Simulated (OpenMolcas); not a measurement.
# C2HF5 (pentafluoroethane) at 4 levels

Wanted: a comparison of 4 runs (CCSD(T)/3-21G, CCSD(T)/6-31G, CCSD(T)/6-31G*, CCSD(T)/6-31G**) of C2HF5 (pentafluoroethane). 

Program for the calculation: OpenMolcas 26.06.

1 further run of the same task is left out (it didn't finish).

## Step 1: The structure to begin with

The species is C2HF5 (8 atoms), meant as a singlet with charge 0. As SMILES, `FC(F)C(F)(F)F`. Geometry: relaxed at GFN2-xTB.

Bond lengths: F1–C2 1.341 Å, C2–F3 1.341 Å, C2–C4 1.550 Å, C4–F5 1.334 Å, C4–F6 1.325 Å, C4–F7 1.334 Å, C2–H8 1.102 Å. Some angles: F1–C2–F3 108.0°, F1–C2–C4 109.7°, F3–C2–C4 109.7°, C2–C4–F5 110.1°, C2–C4–F6 112.8°, C2–C4–F7 110.0°, F5–C4–F6 108.2°, F5–C4–F7 107.4°, F6–C4–F7 108.2°, F1–C2–H8 109.4°.

## Step 2: The energy at CCSD(T)/3-21G (run 1)

Contents of coord.xyz:

```xyz
8

F      1.111760    -0.580760     1.240610
C      0.193170    -0.718670     0.273600
F     -0.896810    -1.282920     0.814030
C     -0.170680     0.672970    -0.304410
F      0.911050     1.244380    -0.836940
F     -0.664850     1.495760     0.609630
F     -1.074020     0.542040    -1.277650
H      0.590380    -1.372800    -0.518870
```

Contents of job.input:

```
&gateway
baslib = $CurrDir
coord = coord.xyz
basis = 3-21G
group = NoSym
&seward
&scf
prorbitals = 0
&rasscf
fileorb = $Project.ScfOrb
spin = 1
nactel = 0 0 0
inactive = 29
ras2 = 0
outorbitals = Canonical
orblisting = Nothing
&motra
jobiph
frozen = 7
&ccsdt
cct
triples = 2
iterations = 50
extrapolation = 5 4
```

The basis set 3-21G is read from a file made from the Basis Set Exchange's data (not shown).

Launch:

```
$ export MOLCAS_MEM=1860
$ pymolcas job.input > job.log
```

Log:

```text
--- Start Module: gateway ---
[...]
--- Stop Module: gateway /rc=_RC_ALL_IS_WELL_ ---
[...]
      Basis functions           65
[...]
       Convergence after  10 Iterations
[...]
::    Total SCF energy                               -570.4068267457
[...]
      Total spin, S                                     0.0000000000
[...]
      Number of active orbitals                  0
[...]
      Spin quantum number                      0.0
[...]
      Active orbitals                            0
[...]
      Number of CSFs                             1
[...]
      Number of root(s) required                 1
[...]
      Convergence after  4 iterations
[...]
      Natural orbitals and occupation numbers for root  1
      ************************************************************************************************************************
      *                                                    Final results                                                     *
      ************************************************************************************************************************
[...]
::    RASSCF root number  1 Total energy:   -570.40682675
[...]
      Total electronic charge=   58.000000
      Total            charge=   -0.000000
[...]
      Dipole Moment (debye):
      Origin of the operator (angstrom)=   -0.0898    0.2085    0.0796
                   X=  7.1437E-01               Y= -1.3080E+00               Z= -1.2086E+00           Total=  1.9188E+00
      Quadrupole Moment (debye*angstrom):
[...]
--- Start Module: motra ---
[...]
      *** WARNING: Default frozen orbitals is overwritten by user input.
      *** Default values:   7
[...]
--- Stop Module: motra /rc=_RC_ALL_IS_WELL_ ---
--- Start Module: ccsdt ---
[...]
      Convergence after                    13  Iterations
      Total energy (diff) :    -571.17444169       0.00000006
[...]
 METHOD                       : CCSD+T(CCSD)+<T3(1)WT1> = CCSD(T)
[...]
       CCSD     =      -571.1744416925727
[...]
--- Stop Module: ccsdt /rc=_RC_ALL_IS_WELL_ ---
[...]
```

It took 36 s on 1 thread of Arm Neoverse V2, shared host; peak memory 0.4 GiB.

## Step 3: The energy at CCSD(T)/6-31G (run 2)

coord.xyz is that of step 2.

Contents of job.input:

```
&gateway
 baslib = $CurrDir
 coord = coord.xyz
 basis = 6-31G
 group = NoSym

&seward

&scf
 prorbitals = 0

&rasscf
 fileorb = $Project.ScfOrb
 spin = 1
 nactel = 0 0 0
 inactive = 29
 ras2 = 0
 outorbitals = Canonical
 orblisting = Nothing

&motra
 jobiph
 frozen = 7

&ccsdt
 cct
 triples = 2
 iterations = 50
 extrapolation = 5 4
```

The basis set 6-31G is read from a file made from the Basis Set Exchange's data (not shown).

Launch:

```
$ export MOLCAS_MEM=1860
$ pymolcas job.input > job.log
```

Log:

```text
--- Start Module: gateway ---
[...]
--- Stop Module: gateway /rc=_RC_ALL_IS_WELL_ ---
[...]
      Basis functions           65
[...]
       Convergence after  10 Iterations
[...]
::    Total SCF energy                               -573.3166985867
[...]
      Total spin, S                                     0.0000000000
[...]
      Number of active orbitals                  0
[...]
      Spin quantum number                      0.0
[...]
      Active orbitals                            0
[...]
      Number of CSFs                             1
[...]
      Number of root(s) required                 1
[...]
      Convergence after  4 iterations
[...]
      Natural orbitals and occupation numbers for root  1
      ************************************************************************************************************************
      *                                                    Final results                                                     *
      ************************************************************************************************************************
[...]
::    RASSCF root number  1 Total energy:   -573.31669859
[...]
      Total electronic charge=   58.000000
      Total            charge=   -0.000000
[...]
      Dipole Moment (debye):
      Origin of the operator (angstrom)=   -0.0898    0.2085    0.0796
                   X=  8.0040E-01               Y= -1.4684E+00               Z= -1.3493E+00           Total=  2.1488E+00
      Quadrupole Moment (debye*angstrom):
[...]
--- Start Module: motra ---
[...]
      *** WARNING: Default frozen orbitals is overwritten by user input.
      *** Default values:   7
[...]
--- Stop Module: motra /rc=_RC_ALL_IS_WELL_ ---
--- Start Module: ccsdt ---
[...]
      Convergence after                    13  Iterations
      Total energy (diff) :    -574.09892698       0.00000010
[...]
 METHOD                       : CCSD+T(CCSD)+<T3(1)WT1> = CCSD(T)
[...]
       CCSD     =      -574.0989269782258
[...]
--- Stop Module: ccsdt /rc=_RC_ALL_IS_WELL_ ---
[...]
```

Run time: 36 s. Hardware: 1 thread of Arm Neoverse V2, shared host; peak memory 0.4 GiB.

Run 3 isn't shown in full; the table further down has it.

## Step 4: The energy at CCSD(T)/6-31G(d,p) (Cholesky decomposition, spherical functions) (run 4)

coord.xyz is that of step 3.

Contents of job.input:

```
* C2HF5 CCSD(T)
>>> EXPORT MOLCAS_PRINT=2

&GATEWAY
 BASLIB=$CurrDir
 COORD=coord.xyz
 BASIS=6-31Gss
 GROUP=NoSym

&SEWARD
 HIGH

&SCF
 PRORBITALS=0

&CHCC
 FROZEN=7

&CHT3
 FROZEN=7
```

The basis set 6-31G** is read from a file made from the Basis Set Exchange's data (not shown).

Launch:

```
$ export MOLCAS_MEM=1860
$ pymolcas job.input > job.log
```

Log:

```text
--- Start Module: gateway ---
[...]
--- Stop Module: gateway /rc=_RC_ALL_IS_WELL_ ---
[...]
      Basis functions          103
[...]
       Convergence after  11 Iterations
[...]
::    Total SCF energy                               -573.5097323734
[...]
      Total spin, S                                     0.0000000000
[...]
      Total electronic charge=   58.000000
      Total            charge=   -0.000000
[...]
      Dipole Moment (debye):
      Origin of the operator (angstrom)=   -0.0898    0.2085    0.0796
                   X=  6.1790E-01               Y= -1.1298E+00               Z= -1.0473E+00           Total=  1.6599E+00
      Quadrupole Moment (debye*angstrom):
[...]
--- Start Module: chcc ---
[...]
--- Stop Module: chcc /rc=_RC_ALL_IS_WELL_ ---
[...]
--- Start Module: cht3 ---
[...]
--- Stop Module: cht3 /rc=_RC_ALL_IS_WELL_ ---
[...]
```

It took 8 min on 1 thread of Arm Neoverse V2, shared host; peak memory 0.28 GiB.

## Step 5: All runs side by side

```tsv
run	level	integral approximation	module	energy (Eh)	dipole moment (D) of the reference	HOMO energy (eV)	LUMO energy (eV)	wall time
1	CCSD(T)/3-21G	none	–	-571.189115	1.92	-14.87	6.72	36 s
2	CCSD(T)/6-31G	none	–	-574.114021	2.15	-15.60	5.80	36 s
3	CCSD(T)/6-31G* (Cholesky decomposition, spherical functions)	CD high	chcc	-574.639675	1.65	-14.94	6.53	8.1 min
4	CCSD(T)/6-31G** (Cholesky decomposition, spherical functions)	CD high	chcc	-574.648042	1.66	-14.94	6.53	8 min
```

## Step 6: Summary of results

```
                                          quantity          value
                               run 4: total energy  -574.64804 Eh
         run 4: dipole moment (mean-field density)         1.66 D
        run 4: HOMO energy (Hartree–Fock orbitals)      -14.94 eV
        run 4: LUMO energy (Hartree–Fock orbitals)        6.53 eV
      run 4: HOMO–LUMO gap (Hartree–Fock orbitals)       21.47 eV
run 4: correlation energy (7 core orbitals frozen)    -1138.3 mEh
                             run 4: (T) correction     -25.57 mEh
```

In words: Over the runs the total energy spans 94.122 eV. All runs together took 17 min, the longest 8.1 min.
